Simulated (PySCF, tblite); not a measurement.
# C3H12F2GeO2Si2, a complex of two parts: infrared bands, NMR shifts, interaction energy, core binding energies and electronic excitations, part 4 of 4

tblite 0.8.0 and PySCF 2.14.0. Atoms count from 0, parts from 1.

### Step 8. NMR shieldings: PBE/6-31G

What the job is given:

```
{"job": {"kind": "nmr", "xc": "PBE", "basis": "6-31G", "pop": true, "scf": {"conv": 1e-06}}, "charge": 0, "multiplicity": 1, "parts": [{"atoms": "0-17", "charge": 0, "multiplicity": 1}, {"atoms": "18-21", "charge": 0, "multiplicity": 1}]}
C      2.298830     0.055572    -0.458605
O      0.981578    -0.132736     0.018025
Ge     0.136564     1.292214     1.264492
Si    -1.615965    -0.159392     0.579613
C     -2.593595     0.876705    -0.724125
Si    -0.093160    -1.822592    -0.124303
H      3.008630     0.106136     0.377027
H      2.372101     0.987749    -1.033423
H      2.579932    -0.780092    -1.108638
H      0.672894     2.469364     0.496708
H      1.139517     1.182596     2.377416
H     -2.613739    -0.268017     1.665893
H     -1.965497     1.247824    -1.543103
H     -3.081284     1.759016    -0.289476
H     -3.391874     0.301124    -1.204892
H      0.840238    -2.430788     0.815714
H     -0.987186    -3.036667    -0.219711
H      0.350859    -1.876686    -1.509806
O     -1.083703     3.189517     2.734827
C     -1.992069     3.882127     2.505459
F     -3.115521     3.906080     3.159590
F     -2.058681     4.743374     1.531648
```

Level: GIAO PBE/6-31G NMR shielding, non-relativistic, gas phase.

What it wrote:

```text
final grid: 180608 points
cycle   1  E = -3125.5276505239  dE =  7.456e-01  |g| = 1.323e+00  |ddm| = 4.452e+00
cycle   2  E = -3121.4049672132  dE =  4.123e+00  |g| = 3.652e+00  |ddm| = 5.541e+00
cycle   3  E = -3125.5437925252  dE = -4.139e+00  |g| = 1.270e+00  |ddm| = 5.243e+00
cycle   4  E = -3125.8932216204  dE = -3.494e-01  |g| = 2.657e-01  |ddm| = 1.358e+00
cycle   5  E = -3125.8827968898  dE =  1.042e-02  |g| = 3.770e-01  |ddm| = 5.546e-01
cycle   6  E = -3125.9084496820  dE = -2.565e-02  |g| = 6.646e-02  |ddm| = 3.117e-01
cycle   7  E = -3125.9094807157  dE = -1.031e-03  |g| = 1.288e-02  |ddm| = 7.929e-02
cycle   8  E = -3125.9095146866  dE = -3.397e-05  |g| = 4.145e-03  |ddm| = 1.560e-02
cycle   9  E = -3125.9095190931  dE = -4.407e-06  |g| = 1.235e-03  |ddm| = 5.875e-03
cycle  10  E = -3125.9095192389  dE = -1.458e-07  |g| = 9.322e-04  |ddm| = 1.904e-03
converged SCF energy = -3125.9095192389

GIAO shielding tensors (ppm)
atom      isotropic    diamagn.    paramagn.     s11        s22        s33       span
  0 C      144.420     242.984     -98.564    116.078    122.431    194.750     78.672
  1 O      230.300     396.017    -165.718    117.022    265.140    308.738    191.717
  2 Ge    1668.355    2754.506   -1086.151   1561.780   1581.420   1861.865    300.085
  3 Si     430.703     881.453    -450.750    350.103    439.900    502.105    152.002
  4 C      198.282     249.110     -50.828    195.493    198.228    201.125      5.632
  5 Si     555.031     878.329    -323.298    477.195    585.816    602.082    124.887
  6 H       29.118      29.948      -0.831     24.192     25.996     37.166     12.974
  7 H       29.089      30.257      -1.169     23.825     26.774     36.668     12.843
  8 H       28.925      30.202      -1.278     23.897     26.662     36.215     12.319
  9 H       27.860      32.974      -5.114     20.568     25.649     37.364     16.796
 10 H       27.600      31.470      -3.869     19.479     24.866     38.456     18.977
 11 H       28.312      31.520      -3.208     24.841     26.123     33.970      9.129
 12 H       32.109      31.666       0.442     27.269     30.706     38.350     11.081
 13 H       32.308      31.599       0.710     26.414     30.724     39.787     13.372
 14 H       32.083      30.251       1.833     26.993     28.589     40.668     13.675
 15 H       29.536      30.383      -0.847     23.591     28.298     36.720     13.130
 16 H       28.801      28.449       0.352     23.560     25.374     37.470     13.910
 17 H       29.631      30.702      -1.071     24.422     28.539     35.933     11.511
 18 O       43.168     396.894    -353.725   -121.583    -34.301    285.389    406.972
 19 C       64.257     260.046    -195.789    -23.488     63.115    153.143    176.631
 20 F      179.001     467.017    -288.016      7.227    230.339    299.437    292.209
 21 F      179.376     474.351    -294.975      9.741    226.507    301.880    292.138

== part 1 alone, relaxed ==
final grid: 134984 points
cycle   1  E = -2813.1342312706  dE = -2.841e-01  |g| = 8.232e-01  |ddm| = 3.820e+00
cycle   2  E = -2810.2353757387  dE =  2.899e+00  |g| = 2.889e+00  |ddm| = 7.644e+00
cycle   3  E = -2813.2207488904  dE = -2.985e+00  |g| = 5.034e-01  |ddm| = 7.460e+00
cycle   4  E = -2813.2853829458  dE = -6.463e-02  |g| = 1.888e-01  |ddm| = 8.605e-01
cycle   5  E = -2813.2949762030  dE = -9.593e-03  |g| = 4.230e-02  |ddm| = 3.272e-01
cycle   6  E = -2813.2957551098  dE = -7.789e-04  |g| = 1.178e-02  |ddm| = 1.248e-01
cycle   7  E = -2813.2958070504  dE = -5.194e-05  |g| = 2.848e-03  |ddm| = 2.827e-02
cycle   8  E = -2813.2958100781  dE = -3.028e-06  |g| = 9.301e-04  |ddm| = 6.692e-03
cycle   9  E = -2813.2958103286  dE = -2.504e-07  |g| = 1.634e-04  |ddm| = 1.528e-03
converged SCF energy = -2813.2958103286

GIAO shielding tensors (ppm)
atom      isotropic    diamagn.    paramagn.     s11        s22        s33       span
  0 C      143.390     242.342     -98.952    114.918    120.425    194.826     79.908
  1 O      235.897     394.337    -158.440    114.684    269.700    323.309    208.625
  2 Ge    1626.425    2753.282   -1126.856   1493.147   1528.431   1857.698    364.551
  3 Si     421.216     880.027    -458.811    333.183    433.228    497.237    164.053
  4 C      198.028     247.873     -49.845    194.437    197.448    202.198      7.761
  5 Si     554.107     878.135    -324.028    476.415    585.816    600.090    123.675
  6 H       29.024      29.493      -0.469     24.098     25.847     37.126     13.028
  7 H       29.002      29.689      -0.687     23.755     26.582     36.668     12.913
  8 H       28.816      29.749      -0.933     23.789     26.589     36.070     12.281
  9 H       27.737      31.379      -3.642     21.371     24.072     37.769     16.398
 10 H       27.483      30.787      -3.304     19.867     23.907     38.677     18.810
 11 H       28.025      29.729      -1.704     24.294     25.559     34.224      9.930
 12 H       32.074      30.499       1.575     26.681     31.173     38.367     11.686
 13 H       31.826      29.254       2.571     26.500     29.166     39.812     13.311
 14 H       32.065      29.223       2.841     27.048     28.677     40.469     13.422
 15 H       29.597      30.113      -0.516     23.642     28.376     36.773     13.131
 16 H       28.851      28.127       0.724     23.896     25.344     37.313     13.416
 17 H       29.615      30.407      -0.793     24.519     28.614     35.711     11.192

== part 2 alone, relaxed ==
final grid: 45624 points
cycle   1  E = -312.3741539644  dE =  1.003e+00  |g| = 1.076e+00  |ddm| = 2.276e+00
cycle   2  E = -311.0998337853  dE =  1.274e+00  |g| = 2.678e+00  |ddm| = 2.697e+00
cycle   3  E = -312.5443872937  dE = -1.445e+00  |g| = 6.115e-01  |ddm| = 2.216e+00
cycle   4  E = -312.6088487806  dE = -6.446e-02  |g| = 1.124e-01  |ddm| = 4.977e-01
cycle   5  E = -312.6109414360  dE = -2.093e-03  |g| = 2.441e-02  |ddm| = 7.886e-02
cycle   6  E = -312.6110877532  dE = -1.463e-04  |g| = 5.955e-03  |ddm| = 2.249e-02
cycle   7  E = -312.6110956502  dE = -7.897e-06  |g| = 3.837e-04  |ddm| = 5.418e-03
cycle   8  E = -312.6110956794  dE = -2.923e-08  |g| = 8.359e-05  |ddm| = 3.216e-04
converged SCF energy = -312.6110956794

GIAO shielding tensors (ppm)
atom      isotropic    diamagn.    paramagn.     s11        s22        s33       span
  0 O       29.985     393.460    -363.475   -138.160    -52.551    280.666    418.826
  1 C       65.606     254.360    -188.754    -30.119     60.210    166.726    196.846
  2 F      186.676     473.707    -287.032     21.349    223.547    315.132    293.783
  3 F      186.656     473.708    -287.052     21.325    223.528    315.115    293.790
```

It took 96 s on 1 thread of Intel Xeon at 2.70GHz, shared host; peak memory 0.87 GiB.

In short: σ C19 64.3, C0 144.4, C4 198.3, O18 43.2, H10 27.60, H9 27.86 ppm.

### Step 9. Run by run: NMR shifts

Isotropic shieldings (ppm) of some atoms, chosen among heavy atoms and hydrogens apart, with basis size and wall time:

```csv
run,C19,H15,H17,Ge2,Si3,Si5,F20,functions,time
PBE0/pcSseg-1,40.5,27.81,27.93,1361,380.0,508.3,194.4,268,3 min
PBE/6-31G,64.3,29.54,29.63,1668,430.7,555.0,179.0,140,96 s
```

### Step 10. Summary of results

What follows sums up all 4 parts.

```
                                                     quantity                                                                                       value
                                    binding energy (GFN1-xTB)                                                                              -8.95 kcal/mol
                    strongest single infrared mode (GFN1-xTB)                                                                                    774 cm⁻¹
                           shieldings of C, H (PBE0/pcSseg-1)  C19 40.5, C0 131.3, C4 190.5, H10 26.5, H9 26.8, H11 27.0, H15 27.8, H16 27.8 ppm and more
                              largest proton shift on binding                                                                              H13, -0.37 ppm
     interaction energy, counterpoise (PBE0-D3(BJ)/def2-SVPD)                                                                              -3.34 kcal/mol
                                          superposition error                                                                               0.88 kcal/mol
                            binding energy (with deformation)                                                                              -1.76 kcal/mol
              ΔG of binding, 298 K, 1 atm (xTB thermal terms)                                                                              +10.3 kcal/mol
 O1s binding energies, SCAN/pcX-2 (standing for 1 of 2 atoms)                                                                                O1 537.00 eV
Si2p binding energies, SCAN/pcX-2 (standing for 1 of 2 atoms)                                                                               Si3 106.23 eV
                          lowest singlet (CAM-B3LYP/def2-SVP)                                                                 5.20 eV (238 nm), f = 0.218
                                               lowest triplet                                                                                     4.39 eV
                                range of the shielding of Ge2                                                                            1361 to 1668 ppm
```

What this shows: In the structure that the search hands on, at its xTB geometry, the leading contact, judged by the atoms' radii, is Ge2···O18 (tetrel bond, 2.69 Å). At GFN1-xTB the lowest mode is imaginary (18i cm⁻¹), so the geometry is not a minimum there. On binding (GIAO PBE0/pcSseg-1 NMR shielding, non-relativistic, gas phase), H13 moves most among the protons, 0.37 ppm upfield. Of the attraction, electrostatic 51 %, orbital 37 %, dispersion 12 %; Pauli repulsion takes back 8.98 kcal/mol. The terms sum to the uncorrected energy, so the orbital term holds the superposition error. The superposition error is 26 % of the corrected value, so this basis is small for the task. With harmonic xTB thermal terms the free energy of binding in the gas phase is about +10.3 kcal/mol; soft modes make that rough, and the xTB geometry has an imaginary mode. The geometry is that of tight binding, not a minimum at this level, so the binding values are rough. Spin-orbit coupling is left out, which matters for shieldings and couplings at and beside the heavy atoms.
